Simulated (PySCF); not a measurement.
# C₄CuO₄ (+2): ligand-field states

Aim: compute the ligand-field states of C₄CuO₄ (+2).

Programs: PySCF 2.14.0, with routines of our own; each step states its level. All values are computed. Atoms count from 0.

### Step 1. The system as given

9 atoms, charge 2, states of the metal's open shell are computed; geometry from: model start, shaken.

### Step 2. Optimising the geometry at PBE0-D3(BJ)/def2-SVP

Job settings and geometry (Å):

```
{"job": {"xc": "PBE0", "basis": "def2-SVP", "d3": "d3bj", "grid": 1, "maxiter": 45, "solvent": "water", "kind": "geom"}, "charge": 2, "metal": "Cu", "open_shell": "d9"}
Cu     0.000020     0.004480    -0.004110
C      1.956640    -0.006820    -0.014870
O      3.110900     0.020100    -0.007380
C     -1.979310     0.007350     0.005350
O     -3.108420    -0.013960    -0.000440
C      0.010430     1.949840    -0.006860
O     -0.028520     3.090660    -0.027630
C     -0.003530    -1.989010     0.004070
O      0.002350    -3.112800    -0.037750
```

Run with:

```bash
$ OMP_NUM_THREADS=1 python lf_run.py task.json out
```

One launch serves the whole session: the jobs run in the order shown.

Log:

```text
step   0  E = -2092.08112383  max force = 0.121921
step   1  E = -2092.09658236  max force = 0.012733
step   2  E = -2092.09793669  max force = 0.005638
step   3  E = -2092.09807140  max force = 0.003291
step   4  E = -2092.09829352  max force = 0.000732
step   5  E = -2092.09833575  max force = 0.000459
step   6  E = -2092.08371382  max force = 0.023898
step   7  E = -2092.09506723  max force = 0.009916
step   8  E = -2092.09797936  max force = 0.004825
step   9  E = -2092.09855308  max force = 0.002868
step  10  E = -2092.09868706  max force = 0.001683
step  11  E = -2092.09878240  max force = 0.000913
step  12  E = -2092.09885002  max force = 0.000657
step  13  E = -2092.09886572  max force = 0.000357
step  14  E = -2092.09887425  max force = 0.000143
optimisation converged
```

Run time: 6.1 min. Hardware: 1 thread of Arm Neoverse V1, shared host; peak memory 1.1 GiB.

Relaxation path: (the energy doesn't fall at every step)

```csv
step,energy from step 0 (eV),largest force component (eV/Å)
0,0.0000,6.2694
1,-0.4206,0.6548
2,-0.4575,0.2899
3,-0.4612,0.1692
4,-0.4672,0.0376
5,-0.4684,0.0236
6,-0.0705,1.2289
7,-0.3794,0.5099
8,-0.4587,0.2481
9,-0.4743,0.1475
10,-0.4779,0.0865
11,-0.4805,0.0469
12,-0.4824,0.0338
13,-0.4828,0.0184
14,-0.4830,0.0074
```

Close pairs (by a distance rule), those that changed most:

```csv
bond,before (Å),after (Å),change (Å)
Cu0–C5,1.945,2.100,+0.155
Cu0–C1,1.957,2.100,+0.143
Cu0–C3,1.979,2.100,+0.121
Cu0–C7,1.994,2.101,+0.107
C1–O2,1.155,1.115,-0.039
C5–O6,1.142,1.115,-0.026
C3–O4,1.129,1.115,-0.014
C7–O8,1.125,1.115,-0.009
```

Where it ended (Å):

```xyz
9

Cu   -0.00532   -0.00573   -0.01151
C     2.08844   -0.16943   -0.01998
O     3.20021   -0.25816   -0.03018
C    -2.09922    0.16001   -0.00941
O    -3.21110    0.24742   -0.00553
C     0.16042    2.08798   -0.00915
O     0.24916    3.19977   -0.00478
C    -0.16857   -2.09999   -0.00524
O    -0.25347   -3.21202    0.00617
```

```csv
at the end point,value
point group (found at 0.08 Å tolerance),D4h
"rotational constants (GHz, main isotopes)","1.158, 1.157, 0.579"
⟨S²⟩,0.753
```

### Step 3. Ligand-field states: state-averaged CASSCF in water

Job settings and geometry (Å):

```
{"job": {"kind": "lf", "basis": {"metal": "x2c-TZVPall", "ligand": "x2c-SVPall"}, "nevpt": true, "solvent": "water"}, "charge": 2, "metal": "Cu", "open_shell": "d9"}
Cu     0.000000     0.000000     0.000000
C      2.100371    -0.000000     0.000000
O      3.215683    -0.000000     0.000000
C     -2.100371     0.000000    -0.000000
O     -3.215683     0.000000    -0.000000
C      0.000000     2.100371     0.000000
O     -0.000000     3.215683     0.000000
C     -0.000000    -2.100371    -0.000000
O      0.000000    -3.215683    -0.000000
```

Method: state-averaged CASSCF of the metal d shell, SC-NEVPT2 on the averaged canonical orbitals, state-interaction spin-orbit coupling.

Log:

```text
basis functions 160, electrons 83, active (9e, 5o)
stage 1: DIIS on the effective Fock matrix, level shift 0.30
cycle   1  E = -2103.1621270967  dE = -2.103e+03  max|g| = 6.627e-01
cycle   2  E = -2103.5853919149  dE = -4.233e-01  max|g| = 5.192e-01
cycle   3  E = -2103.4103182370  dE =  1.751e-01  max|g| = 5.881e-01
cycle   4  E = -2103.5729909436  dE = -1.627e-01  max|g| = 1.036e-01
cycle   5  E = -2103.6935437579  dE = -1.206e-01  max|g| = 9.818e-02
cycle   6  E = -2103.6997947694  dE = -6.251e-03  max|g| = 3.785e-02
cycle   7  E = -2103.6994042985  dE =  3.905e-04  max|g| = 4.050e-02
cycle   8  E = -2103.7021417706  dE = -2.737e-03  max|g| = 2.543e-02
cycle   9  E = -2103.7032434593  dE = -1.102e-03  max|g| = 2.392e-02
cycle  10  E = -2103.7036811502  dE = -4.377e-04  max|g| = 1.456e-02
cycle  11  E = -2103.7030222427  dE =  6.589e-04  max|g| = 2.236e-02
cycle  12  E = -2103.7003903803  dE =  2.632e-03  max|g| = 3.529e-02
cycle  13  E = -2103.6922609985  dE =  8.129e-03  max|g| = 5.590e-02
cycle  14  E = -2103.6760543743  dE =  1.621e-02  max|g| = 7.892e-02
cycle  15  E = -2103.6083531645  dE =  6.770e-02  max|g| = 1.222e-01
stage 2: quasi-Newton rotations from the point of smallest gradient
cycle  17  E = -2103.7053931666  dE = -1.712e-03  max|g| = 5.793e-03
cycle  18  E = -2103.7054111513  dE = -1.798e-05  max|g| = 5.280e-03
cycle  19  E = -2103.7054186486  dE = -7.497e-06  max|g| = 5.460e-04
cycle  20  E = -2103.7054189255  dE = -2.769e-07  max|g| = 6.745e-05
cycle  21  E = -2103.7054189314  dE = -5.905e-09  max|g| = 3.391e-05
cycle  22  E = -2103.7054189331  dE = -1.670e-09  max|g| = 6.264e-06
converged average energy = -2103.7054189331

 mult deg   label        CASSCF/cm-1   NEVPT2/cm-1
   2   1   2B1g                0.0           0.0
   2   1   2A1g             8091.2       11989.2
   2   2   2Eg              9982.7       14534.3
   2   1   2B2g            10276.7       15016.5

spin-orbit levels / cm-1
      0.00  x2  2B1g 1.00
  11752.93  x2  2A1g 0.92 2Eg 0.08
  13924.98  x2  2Eg 0.80 2B2g 0.20
  15299.15  x2  2Eg 0.92 2A1g 0.08
  15415.02  x2  2B2g 0.80 2Eg 0.20
```

It took 11 s on 1 thread of Arm Neoverse V1, shared host; peak memory 0.62 GiB.

In short:

```csv
quantity,value
spin-orbit constant ζ,804 cm⁻¹
```

Powder susceptibility:

```csv
T (K),χT (cm³ K/mol),μ(eff)
2,0.450,1.90
5,0.450,1.90
10,0.451,1.90
20,0.451,1.90
30,0.452,1.90
50,0.453,1.90
75,0.454,1.91
100,0.456,1.91
150,0.459,1.92
200,0.462,1.92
250,0.465,1.93
300,0.468,1.93
```

Orbitals, density, ELF and potential are computed afterwards from the orbital file.

The spin density lies nearest to Cu0 93 %.

### Step 4. Ligand-field states: state-averaged CASSCF (basis x2c-TZVPall) in water

Settings changed since step 3:

```diff
@@ -1,2 +1,2 @@
-{"job": {"kind": "lf", "basis": {"metal": "x2c-TZVPall", "ligand": "x2c-SVPall"}, "nevpt": true, "solvent": "water"}, "charge": 2, "metal": "Cu", "open_shell": "d9"}
+{"job": {"kind": "lf", "basis": "x2c-TZVPall", "nevpt": true, "solvent": "water"}, "charge": 2, "metal": "Cu", "open_shell": "d9"}
 Cu     0.000000     0.000000     0.000000
```

Method: state-averaged CASSCF of the metal d shell, SC-NEVPT2 on the averaged canonical orbitals, state-interaction spin-orbit coupling.

Log:

```text
basis functions 296, electrons 83, active (9e, 5o)
stage 1: DIIS on the effective Fock matrix, level shift 0.30
cycle   1  E = -2103.7071724448  dE = -2.104e+03  max|g| = 6.266e-01
cycle   2  E = -2104.1315712332  dE = -4.244e-01  max|g| = 5.550e-01
cycle   3  E = -2103.9342201306  dE =  1.974e-01  max|g| = 4.943e-01
cycle   4  E = -2104.1191564282  dE = -1.849e-01  max|g| = 1.041e-01
cycle   5  E = -2104.2533291324  dE = -1.342e-01  max|g| = 9.733e-02
cycle   6  E = -2104.2568261065  dE = -3.497e-03  max|g| = 4.187e-02
cycle   7  E = -2104.2569924406  dE = -1.663e-04  max|g| = 3.985e-02
cycle   8  E = -2104.2580005108  dE = -1.008e-03  max|g| = 2.489e-02
cycle   9  E = -2104.2580697267  dE = -6.922e-05  max|g| = 2.713e-02
cycle  10  E = -2104.2589575746  dE = -8.878e-04  max|g| = 2.421e-02
cycle  11  E = -2104.2592941309  dE = -3.366e-04  max|g| = 2.488e-02
cycle  12  E = -2104.2595193342  dE = -2.252e-04  max|g| = 2.493e-02
cycle  13  E = -2104.2591363370  dE =  3.830e-04  max|g| = 2.383e-02
cycle  14  E = -2104.2585505398  dE =  5.858e-04  max|g| = 2.567e-02
cycle  15  E = -2104.2569578718  dE =  1.593e-03  max|g| = 3.392e-02
stage 2: quasi-Newton rotations from the point of smallest gradient
cycle  17  E = -2104.2626816310  dE = -3.545e-03  max|g| = 6.095e-03
cycle  18  E = -2104.2627101266  dE = -2.850e-05  max|g| = 8.068e-03
cycle  19  E = -2104.2627305793  dE = -2.045e-05  max|g| = 9.048e-04
cycle  20  E = -2104.2627310664  dE = -4.871e-07  max|g| = 2.360e-04
cycle  21  E = -2104.2627311501  dE = -8.372e-08  max|g| = 1.312e-04
cycle  22  E = -2104.2627311875  dE = -3.743e-08  max|g| = 7.174e-05
cycle  23  E = -2104.2627311912  dE = -3.631e-09  max|g| = 1.160e-05
cycle  24  E = -2104.2627311914  dE = -2.233e-10  max|g| = 2.936e-06
converged average energy = -2104.2627311914

 mult deg   label        CASSCF/cm-1   NEVPT2/cm-1
   2   1   2B1g                0.0           0.0
   2   1   2A1g             8019.6       11647.7
   2   2   2Eg              9855.1       14141.4
   2   1   2B2g            10058.0       14597.5

spin-orbit levels / cm-1
      0.00  x2  2B1g 1.00
  11408.77  x2  2A1g 0.91 2Eg 0.09
  13528.32  x2  2Eg 0.80 2B2g 0.20
  14912.66  x2  2Eg 0.91 2A1g 0.09
  15005.05  x2  2B2g 0.79 2Eg 0.20
```

Wall time 38 s (1 thread of Arm Neoverse V1, shared host); peak memory 1.2 GiB.

From this job:

```csv
quantity,value
spin-orbit constant ζ,804 cm⁻¹
```

Powder susceptibility:

```csv
T (K),χT (cm³ K/mol),μ(eff)
2,0.452,1.90
20,0.453,1.90
100,0.458,1.91
300,0.470,1.94
```

### Step 5. The runs side by side

From the NEVPT2 states (cm⁻¹; the spread is that of the fitted one-electron ligand-field levels):

```csv
step,setting,ground state,next state,orbital spread,ζ,"μ(eff), 300 K"
3,as given,2B1g,2A1g at 11989,15016,804,1.93
4,basis x2c-TZVPall,2B1g,2A1g at 11648,14598,804,1.94
```

### Step 6. Results

```
                                                         quantity                 value
                                                      point group                   D4h
                             rotational constants (main isotopes)  1.16, 1.16, 0.58 GHz
   spin-orbit constant ζ (step 3, state-averaged CASSCF in water)              804 cm⁻¹
ground multiplicity, μ(eff) at 300 K (step 3, 4 donors at 2.10 Å)            2, 1.93 μB
ground multiplicity, μ(eff) at 300 K (step 4, 4 donors at 2.10 Å)            2, 1.94 μB
```

Over 14 steps the energy fell by 0.483 eV; of the close pairs, Cu0–C5 changed most, 1.945 to 2.100 Å. In step 3, χT goes from 0.45 at 2 K to 0.47 cm³ K/mol at 300 K: nearly flat, so one level governs the whole range.
